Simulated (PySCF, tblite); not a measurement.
**C₅H₁₂BrPSi: geometry, infrared bands and NMR shifts**

What infrared bands and NMR shifts should C₅H₁₂BrPSi (`P[Si@H](Br)C1CCCC1`) show?

Programs: tblite 0.8.0 and PySCF 2.14.0, with density-fitted response routines of our own. Each step states its level of theory. These are calculated values for one molecule in the gas phase, unless marked as measured. Atoms count from 0, in the outputs and in this text.

### 1 Starting geometry

20 atoms, charge 0, multiplicity 1; geometry from: force field or distance geometry start.

Bonds of the start (Å): P0–Si1 2.19, Si1–Br2 2.26, Si1–C3 1.84, C3–C4 1.51, C4–C5 1.50, C5–C6 1.50, C6–C7 1.52, C7–C3 1.52, P0–H8 1.46, P0–H9 1.44, Si1–H10 1.46, C3–H11 1.09, C4–H12 1.09, C4–H13 1.11, C5–H14 1.11, C5–H15 1.10, C6–H16 1.10, C6–H17 1.11, C7–H18 1.10, C7–H19 1.10.

### 2 Geometry optimisation with GFN2-xTB

What the job is given:

```
{"job": {"kind": "relax", "xc": "GFN2-xTB", "basis": "xTB"}, "charge": 0, "multiplicity": 1}
P      3.157200    -0.240300    -0.096200
Si     1.569600     1.257900    -0.292900
Br     1.436000     2.353100     1.677900
C     -0.095500     0.597600    -0.730600
C     -0.086400    -0.913000    -0.734300
C     -1.304900    -1.405900    -0.005600
C     -2.176200    -0.186700     0.119100
C     -1.154300     0.919100     0.313200
H      4.354600     0.115500    -0.844800
H      2.780200    -1.585700    -0.437700
H      1.953000     2.248700    -1.299300
H     -0.448300     0.953000    -1.701500
H      0.779300    -1.229600    -0.151400
H     -0.017200    -1.256700    -1.787500
H     -0.987600    -1.798200     0.979800
H     -1.771600    -2.186800    -0.619800
H     -2.760000    -0.052500    -0.798700
H     -2.828900    -0.303800     1.009400
H     -1.646700     1.887300     0.119000
H     -0.757500     0.837600     1.336900
```

Run with:

```sh
$ OMP_NUM_THREADS=1 python probes_run.py task.json out
```

This one command runs all jobs of the session in turn.

Standard output:

```text
step      E/eV     max force
  0    -684.87603    2.023
  1    -685.11135    1.578
  2    -685.36804    1.496
  3    -685.55830    1.523
  4    -685.69505    0.768
  5    -685.73769    0.464
  6    -685.77160    0.289
  7    -685.78173    0.262
  8    -685.79936    0.230
  9    -685.80921    0.270
 10    -685.82413    0.366
 11    -685.83989    0.374
 12    -685.85581    0.311
 13    -685.86735    0.286
 14    -685.87669    0.277
 15    -685.88335    0.226
 16    -685.88750    0.141
 17    -685.89034    0.130
 18    -685.89284    0.150
 19    -685.89556    0.183
 20    -685.89851    0.167
 21    -685.90138    0.123
 22    -685.90415    0.105
 23    -685.90699    0.121
 24    -685.90986    0.123
 25    -685.91235    0.104
 26    -685.91422    0.095
 27    -685.91584    0.106
 28    -685.91777    0.125
 29    -685.92034    0.126
 30    -685.92321    0.130
 31    -685.92596    0.132
 32    -685.92892    0.149
 33    -685.93200    0.129
 34    -685.93516    0.167
 35    -685.93889    0.165
 36    -685.94301    0.123
 37    -685.94741    0.146
 38    -685.95189    0.134
 39    -685.95588    0.125
 40    -685.95902    0.113
 41    -685.95970    0.322
 42    -685.96368    0.148
 43    -685.96642    0.099
 44    -685.97076    0.094
 45    -685.97342    0.145
 46    -685.97607    0.121
 47    -685.97916    0.145
 48    -685.98249    0.117
 49    -685.98533    0.111
 50    -685.98768    0.154
 51    -685.98953    0.120
 52    -685.99127    0.094
 53    -685.99314    0.094
 54    -685.99488    0.124
 55    -685.99788    0.115
 56    -686.00021    0.090
 57    -686.00187    0.066
 58    -686.00305    0.061
 59    -686.00408    0.063
 60    -686.00488    0.088
 61    -686.00551    0.056
 62    -686.00605    0.044
 63    -686.00659    0.043
 64    -686.00707    0.046
 65    -686.00746    0.038
 66    -686.00776    0.034
 67    -686.00799    0.033
 68    -686.00816    0.030
 69    -686.00829    0.028
 70    -686.00841    0.023
 71    -686.00852    0.023
 72    -686.00860    0.019
 73    -686.00865    0.014
 74    -686.00869    0.013
 75    -686.00872    0.014
 76    -686.00875    0.016
 77    -686.00879    0.012
 78    -686.00882    0.011
 79    -686.00884    0.009
```

The steps of the relaxation: (not every step is listed)

```tsv
step	energy from step 0 (eV)	largest force (eV/Å)
0	0.0000	2.0226
1	-0.2353	1.5777
2	-0.4920	1.4961
3	-0.6823	1.5226
4	-0.8190	0.7677
5	-0.8617	0.4643
6	-0.8956	0.2893
7	-0.9057	0.2622
8	-0.9233	0.2305
14	-1.0007	0.2766
20	-1.0225	0.1665
26	-1.0382	0.0948
32	-1.0529	0.1488
38	-1.0759	0.1341
44	-1.0947	0.0943
50	-1.1116	0.1543
56	-1.1242	0.0899
62	-1.1300	0.0441
68	-1.1321	0.0300
74	-1.1327	0.0129
75	-1.1327	0.0140
76	-1.1327	0.0162
77	-1.1328	0.0124
78	-1.1328	0.0106
79	-1.1328	0.0095
```

Distances of close pairs at the start and the end, largest changes first:

```tsv
bond	before (Å)	after (Å)	change (Å)
P0–H8	1.456	1.384	-0.073
Si1–C3	1.844	1.909	+0.065
P0–H9	1.438	1.385	-0.054
P0–Si1	2.192	2.237	+0.045
C4–C5	1.503	1.540	+0.037
C3–C4	1.511	1.540	+0.029
C5–C6	1.504	1.531	+0.027
Si1–Br2	2.259	2.236	-0.023
```

The next job starts from the end point, and lists it.

### 3 Infrared spectrum with GFN2-xTB

What the job is given:

```
{"job": {"kind": "ir", "xc": "GFN2-xTB", "basis": "xTB"}, "charge": 0, "multiplicity": 1}
P      3.160792    -0.419309    -0.035910
Si     1.667706     1.211106    -0.377066
Br     1.687348     2.459991     1.477191
C     -0.067500     0.465268    -0.654083
C     -0.097807    -1.073717    -0.617963
C     -1.456402    -1.463382    -0.006589
C     -2.236837    -0.152395     0.117807
C     -1.142588     0.882387     0.352889
H      4.264096     0.397500    -0.208377
H      3.165138    -0.822395    -1.360669
H      1.992871     2.196678    -1.413382
H     -0.409701     0.789973    -1.642561
H      0.715976    -1.471176    -0.001077
H      0.026166    -1.485918    -1.620338
H     -1.309621    -1.898801     0.982273
H     -1.983722    -2.194532    -0.617979
H     -2.758836     0.067490    -0.815626
H     -2.968708    -0.180117     0.923250
H     -1.480195     1.906403     0.196840
H     -0.773325     0.795625     1.376320
```

Standard output:

```text
mode    cm-1     km/mol
  1     -24.1      0.46
  2      43.2      0.26
  3      89.6      4.44
  4     101.0      2.77
  5     124.2      4.85
  6     165.7      9.39
  7     214.7      1.40
  8     225.0      1.18
  9     352.3     27.86
 10     381.6     10.63
 11     473.1     22.59
 12     512.6     21.81
 13     589.8     98.76
 14     605.4    203.47
 15     667.6    142.81
 16     693.4     20.19
 17     707.1     57.15
 18     767.0     74.80
 19     825.1      2.19
 20     875.8      3.57
 21     946.2      7.66
 22     971.3      5.22
 23     991.3      2.95
 24    1005.0      0.59
 25    1038.8      9.03
 26    1096.4      4.15
 27    1117.8      8.05
 28    1137.3     14.48
 29    1143.4      7.01
 30    1174.2      1.88
 31    1206.6      0.80
 32    1234.7      5.76
 33    1257.3      1.34
 34    1273.9      2.54
 35    1309.3      0.86
 36    1312.3      0.55
 37    1326.6      2.70
 38    1334.9      0.69
 39    1482.4      0.32
 40    1488.0      1.28
 41    1494.1      0.75
 42    1507.4      0.53
 43    2215.8    218.62
 44    2306.3     77.97
 45    2386.7    130.73
 46    2913.5     25.38
 47    2919.6     59.88
 48    2972.0      1.65
 49    2983.3     11.11
 50    2985.2     26.68
 51    2996.4    103.89
 52    3007.3     20.90
 53    3010.0     70.76
 54    3016.3     50.36
```

The strongest bands and the atoms that carry them (share of the mass-weighted mode):

```tsv
cm⁻¹	km/mol	atoms
590	98.8	H10 26 %, C6 14 %, C5 14 %, H16 10 %
605	203.5	H10 50 %
668	142.8	H10 72 %, H9 15 %
767	74.8	C3 20 %, Si1 15 %, C4 12 %, C7 10 %
2216	218.6	H10 97 %
2306	78.0	H9 58 %, H8 39 %
2387	130.7	H8 58 %, H9 38 %
2996	103.9	H14 54 %, H16 15 %
```

### 4 Nuclear shieldings: PBE0/pcSseg-1

Same as in step 3 but for these lines:

```diff
@@ -1,2 +1,2 @@
-{"job": {"kind": "ir", "xc": "GFN2-xTB", "basis": "xTB"}, "charge": 0, "multiplicity": 1}
+{"job": {"kind": "nmr", "xc": "PBE0", "basis": "pcSseg-1"}, "charge": 0, "multiplicity": 1}
 P      3.160792    -0.419309    -0.035910
```

Method: GIAO PBE0/pcSseg-1 NMR shielding, non-relativistic, gas phase.

Standard output:

```text
coarse grid: 75720 points
cycle   1  E = -3401.6438345483  dE = -4.152e-01  |g| = 7.787e-01  |ddm| = 4.103e+00
cycle   2  E = -3401.6272449783  dE =  1.659e-02  |g| = 5.830e-01  |ddm| = 9.192e-01
cycle   3  E = -3401.6885056586  dE = -6.126e-02  |g| = 2.000e-01  |ddm| = 7.043e-01
cycle   4  E = -3401.6985130414  dE = -1.001e-02  |g| = 2.863e-02  |ddm| = 2.060e-01
cycle   5  E = -3401.6986115434  dE = -9.850e-05  |g| = 7.998e-03  |ddm| = 3.119e-02
cycle   6  E = -3401.6986282958  dE = -1.675e-05  |g| = 2.237e-03  |ddm| = 1.227e-02
cycle   7  E = -3401.6986294270  dE = -1.131e-06  |g| = 5.402e-04  |ddm| = 2.849e-03
final grid: 157432 points
cycle   8  E = -3401.6986971912  dE = -1.026e-07  |g| = 6.432e-04  |ddm| = 3.103e-03
cycle   9  E = -3401.6986971617  dE =  2.952e-08  |g| = 7.684e-04  |ddm| = 1.544e-03
cycle  10  E = -3401.6986972581  dE = -9.646e-08  |g| = 5.873e-05  |ddm| = 8.256e-04
cycle  11  E = -3401.6986972591  dE = -9.641e-10  |g| = 1.191e-05  |ddm| = 9.066e-05
converged SCF energy = -3401.6986972591

GIAO shielding tensors (ppm)
atom      isotropic    diamagn.    paramagn.     s11        s22        s33       span
  0 P      603.325     966.740    -363.415    533.182    610.106    666.687    133.505
  1 Si     318.480     877.813    -559.334    252.401    338.361    364.677    112.276
  2 Br    2676.462    3125.468    -449.007   2542.272   2680.151   2806.961    264.689
  3 C      158.762     253.986     -95.224    135.904    165.730    174.654     38.749
  4 C      157.902     248.816     -90.914    125.803    170.487    177.416     51.614
  5 C      158.671     247.299     -88.628    128.962    172.517    174.534     45.573
  6 C      154.109     248.772     -94.663    129.497    159.650    173.180     43.683
  7 C      150.852     246.636     -95.784    124.275    158.240    170.040     45.765
  8 H       30.194      28.009       2.185     24.116     27.658     38.809     14.692
  9 H       30.563      29.724       0.839     24.513     28.073     39.103     14.590
 10 H       25.408      28.061      -2.653     21.446     23.390     31.389      9.943
 11 H       30.407      33.208      -2.801     26.370     27.700     37.151     10.781
 12 H       29.892      32.284      -2.392     22.202     30.231     37.243     15.042
 13 H       30.105      31.844      -1.739     24.570     28.743     37.001     12.431
 14 H       30.039      30.260      -0.221     24.777     28.164     37.174     12.397
 15 H       29.864      29.354       0.510     24.388     27.395     37.809     13.421
 16 H       30.327      30.586      -0.259     25.375     27.720     37.886     12.511
 17 H       29.754      29.421       0.334     24.771     26.860     37.632     12.861
 18 H       29.839      30.867      -1.027     23.849     29.490     36.179     12.330
 19 H       30.114      31.595      -1.480     23.399     31.087     35.856     12.458
```

Wall time 1.8 min (1 thread of Intel Xeon at 2.70GHz, shared host); peak memory 1 GiB.

The references, computed at this level on geometries of the same kind, shield at (ppm): 1H TMS 31.72, 13C TMS 186.9, 29Si TMS 349.2, 31P H3PO4 318.4, 79Br HBr 2622. Their shielding less the atom's gives the shift. The references are single molecules in the gas phase, so shifts against H2O, NH3, PH3, H3PO4 or CFCl3 are not on the usual liquid scales and can be off by tens of ppm. Atoms listed in one row are averaged.

```tsv
atoms	environment	σ (ppm)	δ (ppm)	δ scaled to CDCl3
C7	sp3 CH2 in a ring	150.9	36.1	33.3
C6	sp3 CH2 in a ring	154.1	32.8	30.1
C4	sp3 CH2 in a ring	157.9	29.0	26.4
C5	sp3 CH2 in a ring	158.7	28.3	25.7
C3	sp3 CH bonded to Si	158.8	28.2	25.6
H10	hydrogen on a silicon bonded to C, Br, P	25.41	6.31	–
H17	hydrogen on an sp3 CH2 in a ring	29.75	1.96	1.96
H18	hydrogen on an sp3 CH2 in a ring	29.84	1.88	1.88
H15	hydrogen on an sp3 CH2 in a ring	29.86	1.85	1.85
H12	hydrogen on an sp3 CH2 in a ring	29.89	1.82	1.83
H14	hydrogen on an sp3 CH2 in a ring	30.04	1.68	1.69
H13	hydrogen on an sp3 CH2 in a ring	30.10	1.61	1.63
H19	hydrogen on an sp3 CH2 in a ring	30.11	1.60	1.62
H16	hydrogen on an sp3 CH2 in a ring	30.33	1.39	1.42
H8, H9	hydrogen on a phosphorus bonded to Si	30.38	1.34	–
H11	hydrogen on an sp3 CH bonded to Si	30.41	1.31	1.34
P0	phosphorus bonded to Si, 2 H	603.3	-284.9	–
Si1	silicon bonded to C, Br, P, H	318.5	30.7	–
Br2	bromine bonded to Si	2676	-54	–
```

The scaled column applies a straight-line fit of computed shieldings to shifts measured in CDCl3, with any fitted terms for Cl, Br or S neighbours (root-mean-square error 0.16 ppm for H, 1.9 ppm for C).

Charges from the same density, by scheme (e):

```tsv
atoms	Mulliken	IAO	Hirshfeld	ESP fit
P0	-0.23	-0.09	-0.01	-0.33
Si1	0.74	0.68	0.30	0.00
Br2	-0.37	-0.28	-0.12	-0.13
C3	-0.60	-0.38	-0.11	0.36
C4	-0.20	-0.26	-0.07	0.16
C5	-0.22	-0.26	-0.07	-0.32
C6	-0.21	-0.26	-0.07	0.09
C7	-0.17	-0.25	-0.08	-0.17
```

Mayer bond orders: P0–Si1 1.03, Si1–Br2 0.92, Si1–C3 0.85, C3–C4 1.02, C4–C5 1.03, C5–C6 1.04, C6–C7 1.02, C7–C3 1.01.

Ring of atoms C3, C4, C5, C6, C7: NICS(0) -6.0, NICS(1) -4.2, NICS(1)zz -4.1 ppm (means of both faces).

### 5 Summary of results

| quantity | value |
| --- | --- |
| strongest single infrared mode (GFN2-xTB) | 2216 cm⁻¹, 219 km/mol |
| zero-point energy (GFN2-xTB) | 98.6 kcal/mol |
| 13C shifts against TMS (PBE0/pcSseg-1) | 36.1, 32.8, 29.0, 28.3, 28.2 ppm |
| 1H shifts against TMS (PBE0/pcSseg-1, means over atoms taken as alike) | 6.31, 1.96, 1.88, 1.85, 1.82, 1.68, 1.61, 1.60, 1.39, 1.34, 1.31 ppm |
| 31P shifts against H3PO4 (PBE0/pcSseg-1) | -284.9 ppm |
| 29Si shifts against TMS (PBE0/pcSseg-1) | 30.7 ppm |
| 79Br shifts against HBr (PBE0/pcSseg-1) | -54 ppm |

**Reading.** The optimisation took 79 steps and gained 1.133 eV; among the close pairs (by a distance rule), P0–H8 changed most, from 1.456 to 1.384 Å. The lowest mode is imaginary (24i cm⁻¹), so the xTB geometry is not a minimum. The strongest single mode, at 2216 cm⁻¹, moves mainly H10. Unscaled tight-binding wavenumbers are off by several per cent, some by more. Its intensities can rank the bands wrongly. At PBE0/pcSseg-1: The largest span, 265 ppm, is at Br2, where the paramagnetic term is -449 ppm. Spin-orbit coupling is left out, which matters for shieldings and couplings at and beside the heavy atoms.
